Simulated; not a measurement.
**Zn7CuO8, 16 atoms: a single-point run on a GPU**

Aim: a converged self-consistent solution for Zn7CuO8 in a cell of 16 atoms, and what it costs in time.

Program: development build. Level of theory: DFT, PBE, NC default, scalar-relativistic. These are calculated values, not measurements.

## 1. The system as given

It takes space group P3m1 (No. 156, trigonal). Conventional cell: a = 6.500 Å, b = 6.500 Å, c = 5.210 Å, α = 90.00°, β = 90.00°, γ = 120.00°. Cu (site symmetry 3m) is surrounded by 4 O at 1.97 to 1.99 Å. Around Zn (site symmetry m) lie 4 O at 1.97 to 1.99 Å. O (site symmetry 3m) is surrounded by 3 Zn at 1.97 Å and 1 Cu at 1.99 Å. O (site symmetry m) has 1 Cu at 1.97 Å and 3 Zn at 1.97 to 1.99 Å as nearest neighbours. Around O (site symmetry m) lie 4 Zn at 1.97 to 1.99 Å. Around Zn (site symmetry 3m) lie 4 O at 1.97 to 1.99 Å. Around O (site symmetry 3m) lie 4 Zn at 1.97 to 1.99 Å.

As a file:

```
CELL_PARAMETERS angstrom
6.50000 0.00000 0.00000
-3.25000 5.62917 0.00000
0.00000 0.00000 5.21000
ATOMIC_POSITIONS crystal
Cu 0.16667 0.33333 0.00000
Zn 0.33333 0.16667 0.50000
O 0.16667 0.33333 0.38190
O 0.33333 0.16667 0.88190
Zn 0.16667 0.83333 0.00000
Zn 0.33333 0.66667 0.50000
O 0.16667 0.83333 0.38190
O 0.33333 0.66667 0.88190
Zn 0.66667 0.33333 0.00000
Zn 0.83333 0.16667 0.50000
O 0.66667 0.33333 0.38190
O 0.83333 0.16667 0.88190
Zn 0.66667 0.83333 0.00000
Zn 0.83333 0.66667 0.50000
O 0.66667 0.83333 0.38190
O 0.83333 0.66667 0.88190
```

## 2. Running it

Input file input.yaml:

```yaml
crystal:
  lattice:
    - [6.5, 0.0, 0.0]
    - [-3.25, 5.62916512, 0.0]
    - [0.0, 0.0, 5.21]
  atoms:
    - { symbol: Cu, position: [0.16666667, 0.33333333, 0.0], spin: 1.0 }
    - { symbol: Zn, position: [0.33333333, 0.16666667, 0.5] }
    - { symbol: O, position: [0.16666667, 0.33333333, 0.3819] }
    - { symbol: O, position: [0.33333333, 0.16666667, 0.8819] }
    - { symbol: Zn, position: [0.16666667, 0.83333333, 0.0] }
    - { symbol: Zn, position: [0.33333333, 0.66666667, 0.5] }
    - { symbol: O, position: [0.16666667, 0.83333333, 0.3819] }
    - { symbol: O, position: [0.33333333, 0.66666667, 0.8819] }
    - { symbol: Zn, position: [0.66666667, 0.33333333, 0.0] }
    - { symbol: Zn, position: [0.83333333, 0.16666667, 0.5] }
    - { symbol: O, position: [0.66666667, 0.33333333, 0.3819] }
    - { symbol: O, position: [0.83333333, 0.16666667, 0.8819] }
    - { symbol: Zn, position: [0.66666667, 0.83333333, 0.0] }
    - { symbol: Zn, position: [0.83333333, 0.66666667, 0.5] }
    - { symbol: O, position: [0.66666667, 0.83333333, 0.3819] }
    - { symbol: O, position: [0.83333333, 0.66666667, 0.8819] }
kpoints:
  mp_grid: { grid: [1, 1, 1], shift: [0, 0, 0] }
hamiltonian:
  xc: pbe
  pseudopotentials: { kind: nc }
magnetization:
  spin_polarized: true
scf:
  occupations: { method: fermi_dirac, width: "0.01 eV" }
```

Run with:

```sh
dft run input.yaml --threads 8 --max-ram=40GiB --events-out ev
```

The run wrote its events to ev, one JSON record a line, each with the seconds since the start. This is an excerpt: events on set-up of hardware, phases and memory, routine notices, empty fields, the tables of k points, levels and occupations and some bookkeeping fields are left out, and numbers are rounded. The stream was stored slimmed: long arrays are kept only as their count, sum of squares and largest size, and of events that repeat many times not all were kept.

ev:

```text
{"event":"step_started","wall_s":0.027,"data":{"kind":"scf"}}
{"event":"scf_started","wall_s":0.277,"data":{"index":0,"role":"production"}}
{"event":"scf_iter","wall_s":0.623,"data":{"iter":1,"output_side_evaluated":false,"harris_foulkes_ev":-48699.314793,"e_count_term_ev":0.0,"delta":0.137441,"dr2_ev":63.911939,"dr2_mag_ev":4.946782,"dr2_mag_gated":true,"dr2_onsite_gated":false,"dr2_pauli_tau_gated":false,"ethr_ev":0.03081,"mixer_reset":false,"mag_mub":3.0,"minority_exchange_residual_ev":0.0,"beta_mag":1.0,"m_abs_mub":3.00314,"dr2_mag_threshold_ev":4.424e-09,"dr2_mag_threshold_reading_ev":4.946782}}
{"event":"scf_iter","wall_s":0.713,"data":{"iter":2,"output_side_evaluated":false,"harris_foulkes_ev":-48691.095126,"e_count_term_ev":0.0,"abs_delta_harris_foulkes_plus_count_term_ev":8.219667,"delta":0.109911,"dr2_ev":13.422628,"dr2_mag_ev":7.517818,"dr2_mag_gated":true,"dr2_onsite_gated":false,"dr2_pauli_tau_gated":false,"band_drift_ev":7.553187,"ethr_ev":0.03081,"mixer_reset":false,"mag_mub":1.0,"minority_exchange_residual_ev":0.0,"beta_mag":0.3,"m_abs_mub":1.103503}}
{"event":"scf_iter","wall_s":0.792,"data":{"iter":3,"output_side_evaluated":false,"harris_foulkes_ev":-48689.522252,"e_count_term_ev":0.0,"abs_delta_harris_foulkes_plus_count_term_ev":1.572875,"delta":0.05906,"dr2_ev":4.00432,"dr2_mag_ev":2.610368,"dr2_mag_gated":true,"dr2_onsite_gated":false,"dr2_pauli_tau_gated":false,"band_drift_ev":2.977694,"ethr_ev":0.006484,"mixer_reset":false,"mag_mub":1.000003,"minority_exchange_residual_ev":0.0,"beta_mag":0.3,"m_abs_mub":1.11414,"period2_ratio":0.619425}}
{"event":"scf_iter","wall_s":0.903,"data":{"iter":4,"output_side_evaluated":false,"harris_foulkes_ev":-48689.880408,"e_count_term_ev":0.0,"abs_delta_harris_foulkes_plus_count_term_ev":0.358156,"delta":0.07748,"dr2_ev":23.987627,"dr2_mag_ev":1.022128,"dr2_mag_gated":true,"dr2_onsite_gated":false,"dr2_pauli_tau_gated":false,"band_drift_ev":2.755996,"ethr_ev":0.001934,"mixer_reset":false,"mag_mub":3.0,"minority_exchange_residual_ev":0.0,"beta_mag":1.0,"m_abs_mub":3.04999,"period2_ratio":1.659505,"dr2_mag_threshold_ev":9.753e-09,"dr2_mag_threshold_reading_ev":1.022128}}
{"event":"scf_iter","wall_s":1.001,"data":{"iter":5,"output_side_evaluated":false,"harris_foulkes_ev":-48688.574051,"e_count_term_ev":0.0,"abs_delta_harris_foulkes_plus_count_term_ev":1.306357,"delta":0.07703,"dr2_ev":3.463974,"dr2_mag_ev":5.329037,"dr2_mag_gated":true,"dr2_onsite_gated":false,"dr2_pauli_tau_gated":false,"band_drift_ev":3.611458,"ethr_ev":0.001934,"mixer_reset":false,"mag_mub":1.0,"minority_exchange_residual_ev":0.0,"beta_mag":0.3,"m_abs_mub":1.213822,"period2_ratio":0.05124}}
{"event":"scf_iter","wall_s":1.069,"data":{"iter":6,"output_side_evaluated":false,"harris_foulkes_ev":-48688.826116,"e_count_term_ev":0.0,"abs_delta_harris_foulkes_plus_count_term_ev":0.252065,"delta":0.05559,"dr2_ev":2.251834,"dr2_mag_ev":2.614181,"dr2_mag_gated":true,"dr2_onsite_gated":false,"dr2_pauli_tau_gated":false,"band_drift_ev":0.935646,"ethr_ev":0.001673,"mixer_reset":false,"mag_mub":1.0,"minority_exchange_residual_ev":0.0,"beta_mag":0.3,"m_abs_mub":1.192883,"period2_ratio":0.728025}}
{"event":"scf_iter","wall_s":1.139,"data":{"iter":7,"output_side_evaluated":false,"harris_foulkes_ev":-48688.881693,"e_count_term_ev":0.0,"abs_delta_harris_foulkes_plus_count_term_ev":0.05558,"delta":0.03758,"dr2_ev":1.196355,"dr2_mag_ev":1.194747,"dr2_mag_gated":true,"dr2_onsite_gated":false,"dr2_pauli_tau_gated":false,"band_drift_ev":0.883507,"ethr_ev":0.001088,"mixer_reset":false,"mag_mub":1.0,"minority_exchange_residual_ev":0.0,"beta_mag":0.3,"m_abs_mub":1.175702,"period2_ratio":1.764854}}
{"event":"scf_iter","wall_s":1.218,"data":{"iter":8,"output_side_evaluated":false,"harris_foulkes_ev":-48688.913088,"e_count_term_ev":0.0,"abs_delta_harris_foulkes_plus_count_term_ev":0.0314,"delta":0.02545,"dr2_ev":0.626931,"dr2_mag_ev":0.515424,"dr2_mag_gated":true,"dr2_onsite_gated":false,"dr2_pauli_tau_gated":false,"band_drift_ev":0.614902,"ethr_ev":0.0005779,"mixer_reset":true,"mag_mub":1.0,"minority_exchange_residual_ev":0.0,"beta_mag":0.3,"m_abs_mub":1.162475}}
{"event":"scf_iter","wall_s":1.299,"data":{"iter":9,"output_side_evaluated":false,"harris_foulkes_ev":-48688.877241,"e_count_term_ev":0.0,"abs_delta_harris_foulkes_plus_count_term_ev":0.03585,"delta":0.01292,"dr2_ev":0.128687,"dr2_mag_ev":0.187885,"dr2_mag_gated":true,"dr2_onsite_gated":false,"dr2_pauli_tau_gated":false,"band_drift_ev":0.681085,"ethr_ev":0.0003029,"mixer_reset":false,"mag_mub":1.002286,"minority_exchange_residual_ev":0.0,"beta_mag":0.458306,"m_abs_mub":1.15544}}
{"event":"scf_iter","wall_s":1.407,"data":{"iter":10,"output_side_evaluated":false,"harris_foulkes_ev":-48688.8914,"e_count_term_ev":0.0,"abs_delta_harris_foulkes_plus_count_term_ev":0.01416,"delta":0.005642,"dr2_ev":0.05433,"dr2_mag_ev":0.03107,"dr2_mag_gated":true,"dr2_onsite_gated":false,"dr2_pauli_tau_gated":false,"band_drift_ev":0.277435,"ethr_ev":6.217e-05,"mixer_reset":false,"mag_mub":1.010605,"minority_exchange_residual_ev":0.0,"beta_mag":0.531754,"m_abs_mub":1.132063,"period2_ratio":1.606374}}
{"event":"scf_iter","wall_s":1.518,"data":{"iter":11,"output_side_evaluated":false,"harris_foulkes_ev":-48688.894121,"e_count_term_ev":0.0,"abs_delta_harris_foulkes_plus_count_term_ev":0.002721,"delta":0.008035,"dr2_ev":0.0804,"dr2_mag_ev":0.02948,"dr2_mag_gated":true,"dr2_onsite_gated":false,"dr2_pauli_tau_gated":false,"band_drift_ev":0.25558,"ethr_ev":2.624e-05,"mixer_reset":false,"mag_mub":1.373354,"minority_exchange_residual_ev":0.0,"beta_mag":0.765877,"m_abs_mub":1.402593,"period2_ratio":1.670347}}
{"event":"scf_iter","wall_s":1.600,"data":{"iter":12,"output_side_evaluated":false,"harris_foulkes_ev":-48688.896204,"e_count_term_ev":0.0,"abs_delta_harris_foulkes_plus_count_term_ev":0.002082,"delta":0.003409,"dr2_ev":0.03223,"dr2_mag_ev":0.005477,"dr2_mag_gated":true,"dr2_onsite_gated":false,"dr2_pauli_tau_gated":false,"band_drift_ev":0.141322,"ethr_ev":2.624e-05,"mixer_reset":false,"mag_mub":1.021906,"minority_exchange_residual_ev":0.0,"beta_mag":0.625475,"m_abs_mub":1.120224,"period2_ratio":0.09391}}
{"event":"scf_iter","wall_s":1.669,"data":{"iter":13,"output_side_evaluated":false,"harris_foulkes_ev":-48688.895435,"e_count_term_ev":0.0,"abs_delta_harris_foulkes_plus_count_term_ev":0.0007685,"delta":0.003374,"dr2_ev":0.02477,"dr2_mag_ev":0.00607,"dr2_mag_gated":true,"dr2_onsite_gated":false,"dr2_pauli_tau_gated":false,"band_drift_ev":0.01702,"ethr_ev":1.557e-05,"mixer_reset":false,"mag_mub":1.040683,"minority_exchange_residual_ev":0.0,"beta_mag":0.401334,"m_abs_mub":1.129323,"period2_ratio":1.010155}}
{"event":"scf_iter","wall_s":1.753,"data":{"iter":14,"output_side_evaluated":false,"harris_foulkes_ev":-48688.896001,"e_count_term_ev":0.0,"abs_delta_harris_foulkes_plus_count_term_ev":0.000566,"delta":0.004173,"dr2_ev":0.03357,"dr2_mag_ev":0.008508,"dr2_mag_gated":true,"dr2_onsite_gated":false,"dr2_pauli_tau_gated":false,"band_drift_ev":0.02902,"ethr_ev":1.197e-05,"mixer_reset":false,"mag_mub":1.02292,"minority_exchange_residual_ev":0.0,"beta_mag":0.517571,"m_abs_mub":1.118182,"period2_ratio":1.270805}}
{"event":"scf_iter","wall_s":1.830,"data":{"iter":15,"output_side_evaluated":false,"harris_foulkes_ev":-48688.895063,"e_count_term_ev":0.0,"abs_delta_harris_foulkes_plus_count_term_ev":0.0009377,"delta":0.002831,"dr2_ev":0.01554,"dr2_mag_ev":0.003801,"dr2_mag_gated":true,"dr2_onsite_gated":false,"dr2_pauli_tau_gated":false,"band_drift_ev":0.03381,"ethr_ev":1.197e-05,"mixer_reset":false,"mag_mub":1.058639,"minority_exchange_residual_ev":0.0,"beta_mag":0.423686,"m_abs_mub":1.137075,"period2_ratio":0.321276}}
{"event":"scf_iter","wall_s":2.001,"data":{"iter":16,"output_side_evaluated":false,"harris_foulkes_ev":-48688.894521,"e_count_term_ev":0.0,"abs_delta_harris_foulkes_plus_count_term_ev":0.0005423,"delta":0.0008326,"dr2_ev":0.001143,"dr2_mag_ev":0.0003418,"dr2_mag_gated":true,"dr2_onsite_gated":false,"dr2_pauli_tau_gated":false,"band_drift_ev":0.04622,"ethr_ev":5.531e-07,"mixer_reset":false,"mag_mub":1.20216,"minority_exchange_residual_ev":0.0,"beta_mag":0.711843,"m_abs_mub":1.245509,"period2_ratio":1.645695}}
{"event":"scf_iter","wall_s":2.067,"data":{"iter":17,"output_side_evaluated":false,"harris_foulkes_ev":-48688.894508,"e_count_term_ev":0.0,"abs_delta_harris_foulkes_plus_count_term_ev":1.318e-05,"delta":0.000239,"dr2_ev":0.0001092,"dr2_mag_ev":2.62e-05,"dr2_mag_gated":true,"dr2_onsite_gated":false,"dr2_pauli_tau_gated":false,"band_drift_ev":0.00978,"ethr_ev":5.522e-07,"mixer_reset":false,"mag_mub":1.1831,"minority_exchange_residual_ev":0.0,"beta_mag":0.855921,"m_abs_mub":1.22895,"period2_ratio":0.682711}}
{"event":"scf_iter","wall_s":2.142,"data":{"iter":18,"output_side_evaluated":false,"harris_foulkes_ev":-48688.894509,"e_count_term_ev":0.0,"abs_delta_harris_foulkes_plus_count_term_ev":7.531e-07,"delta":0.0001495,"dr2_ev":5.02e-05,"dr2_mag_ev":9.329e-06,"dr2_mag_gated":true,"dr2_onsite_gated":false,"dr2_pauli_tau_gated":false,"band_drift_ev":0.005417,"ethr_ev":5.274e-08,"mixer_reset":false,"mag_mub":1.168998,"minority_exchange_residual_ev":0.0,"beta_mag":0.873806,"m_abs_mub":1.21696,"period2_ratio":1.896172}}
{"event":"scf_iter","wall_s":2.208,"data":{"iter":19,"output_side_evaluated":false,"harris_foulkes_ev":-48688.894508,"e_count_term_ev":0.0,"abs_delta_harris_foulkes_plus_count_term_ev":3.285e-07,"delta":7.782e-05,"dr2_ev":1.18e-05,"dr2_mag_ev":2.791e-06,"dr2_mag_gated":true,"dr2_onsite_gated":false,"dr2_pauli_tau_gated":false,"band_drift_ev":0.002146,"ethr_ev":2.425e-08,"mixer_reset":false,"mag_mub":1.179114,"minority_exchange_residual_ev":0.0,"beta_mag":0.766678,"m_abs_mub":1.225498,"period2_ratio":0.140059}}
{"event":"scf_iter","wall_s":2.273,"data":{"iter":20,"output_side_evaluated":false,"harris_foulkes_ev":-48688.894508,"e_count_term_ev":0.0,"abs_delta_harris_foulkes_plus_count_term_ev":2.276e-08,"delta":7.349e-05,"dr2_ev":9.667e-06,"dr2_mag_ev":2.436e-06,"dr2_mag_gated":true,"dr2_onsite_gated":false,"dr2_pauli_tau_gated":false,"band_drift_ev":0.0004505,"ethr_ev":5.701e-09,"mixer_reset":false,"mag_mub":1.179375,"minority_exchange_residual_ev":0.0,"beta_mag":0.804357,"m_abs_mub":1.225733,"period2_ratio":0.955475}}
{"event":"scf_iter","wall_s":2.339,"data":{"iter":21,"output_side_evaluated":false,"harris_foulkes_ev":-48688.894508,"e_count_term_ev":0.0,"abs_delta_harris_foulkes_plus_count_term_ev":1.449e-07,"delta":7.065e-06,"dr2_ev":1.627e-07,"dr2_mag_ev":1.324e-08,"dr2_mag_gated":true,"dr2_onsite_gated":false,"dr2_pauli_tau_gated":false,"band_drift_ev":0.0011,"ethr_ev":4.67e-09,"mixer_reset":false,"mag_mub":1.176937,"minority_exchange_residual_ev":0.0,"beta_mag":0.778653,"m_abs_mub":1.22368,"period2_ratio":1.089966}}
{"event":"scf_iter","wall_s":2.606,"data":{"iter":22,"free_energy_ev":-48688.894508,"output_side_evaluated":true,"harris_foulkes_ev":-48688.894508,"e_count_term_ev":0.0,"abs_delta_harris_foulkes_plus_count_term_ev":1.045e-08,"delta":3.758e-06,"dr2_ev":5.292e-08,"dr2_mag_ev":4.675e-09,"dr2_mag_gated":true,"dr2_onsite_gated":false,"dr2_pauli_tau_gated":false,"band_drift_ev":0.0002216,"ethr_ev":7.86e-11,"mixer_reset":false,"mag_mub":1.176658,"minority_exchange_residual_ev":0.0,"m_abs_mub":1.223451}}
{"event":"scf_done","wall_s":2.607,"data":{"n_iterations":22,"n_hpsi":13406,"n_hpsi_bands":899,"free_energy_ev":-48688.894508,"lagrangian_ev":-48688.894508,"components":{"e_band":-4389.888885,"e_kinetic":22586.165957,"e_local":-44836.198811,"e_nonlocal":-10769.911918,"e_hartree":17581.899398,"e_xc":-5946.963597,"e_vxc":-6533.730331,"e_exx":0.0,"e_hubbard":0.0,"e_vhub":0.0,"e_paw":0.0,"e_vpaw":0.0,"e_vtau":0.0,"e_constraint_dc":0.0,"e_ewald":-27303.868689,"e_disp":0.0,"e_smearing":-0.01685,"e_veff_alias":4.366e-11,"e_penalty":0.0},"n_electrons":207.0,"spin_occupation_sums":[104.088329,102.911671],"spin_contamination":0.002438,"fermi_energy_ev":10.522609,"magnetization_mub":1.176658,"absolute_magnetization_mub":1.223451,"site_moments_mub":[0.531099,0.01004,0.0632,0.123819,0.01553,0.01004,0.01145,0.123819,0.01553,0.01004,0.01145,0.123819,0.01553,0.002484,0.01145,0.0113],"missing_band_search":"by_band_table","post_processed":false,"stopped_at_budget":false,"ns_held":false,"mixing_algorithm":"MSR1","dielectric_reading":{"verdict":"not_negative","readings":[{"re":0.977256,"abs_im":0.0,"n_memories":7},{"re":0.975622,"abs_im":0.0,"n_memories":7},{"re":0.920978,"abs_im":0.04991,"n_memories":7},{"re":0.851443,"abs_im":0.0,"n_memories":7}],"read_at":"this_close"}}}
{"event":"finished","wall_s":2.621,"data":{"n_iterations":22,"converged":true,"free_energy_ev":-48688.894508,"memory":{"peak_rss_gib":1.39325}}}
{"event":"device_alloc_peak","wall_s":2.645,"data":{"alloc_peak_gib":[2.784465]}}
{"event":"step_finished","wall_s":2.645,"data":{"kind":"scf"}}
```

Run time: 3.4 s. Hardware: 1 × NVIDIA GB300 with 8 threads of Arm Neoverse V2 (Grace), shared host; peak host memory 1.4 GiB. GPU memory at its peak: 2.8 GiB.

## 3. What the events give

Residual in the first SCF:

pass, log10 dr2 and a bar:
```
        1        1.8 ##############################
        3        0.6 ##########################
        4        1.4 #############################
        6        0.4 #########################
        7        0.1 ########################
        9       -0.9 #####################
       11       -1.1 ####################
       12       -1.5 ###################
       14       -1.5 ###################
       16       -2.9 ##############
       17       -4.0 ###########
       19       -4.9 ########
       20       -5.0 #######
       22       -7.3
```

The clock, by part of the run:

```csv
stage,seconds,share (%)
start-up,0.28,10
first SCF,2.3,88
all after it,0.038,1
```

## 4. Results

| quantity | value |
| --- | --- |
| time per pass of the first SCF | 0.11 s |
| free energy | -48688.8945 eV (-3043.0559 eV/atom) |
| electrons solved for | 207 |
| SCF passes in all | 22 |
| total and absolute magnetisation | 1.18, 1.22 μB |
| site moments | Cu +0.53, Zn +0.00 to +0.02, O +0.01 to +0.12 μB |
| wall time | 3.4 s (1 × NVIDIA GB300 with 8 threads of Arm Neoverse V2 (Grace), shared host) |

What this shows: The largest share of the engine's clock (88 %) was the first SCF. The state found has moments that add up almost wholly. Another start could end lower. With one magnetic atom in the cell no antiparallel order can form. With sampling this coarse (it equals a supercell 5 Å thick at its thinnest) the numbers aren't converged for the crystal.
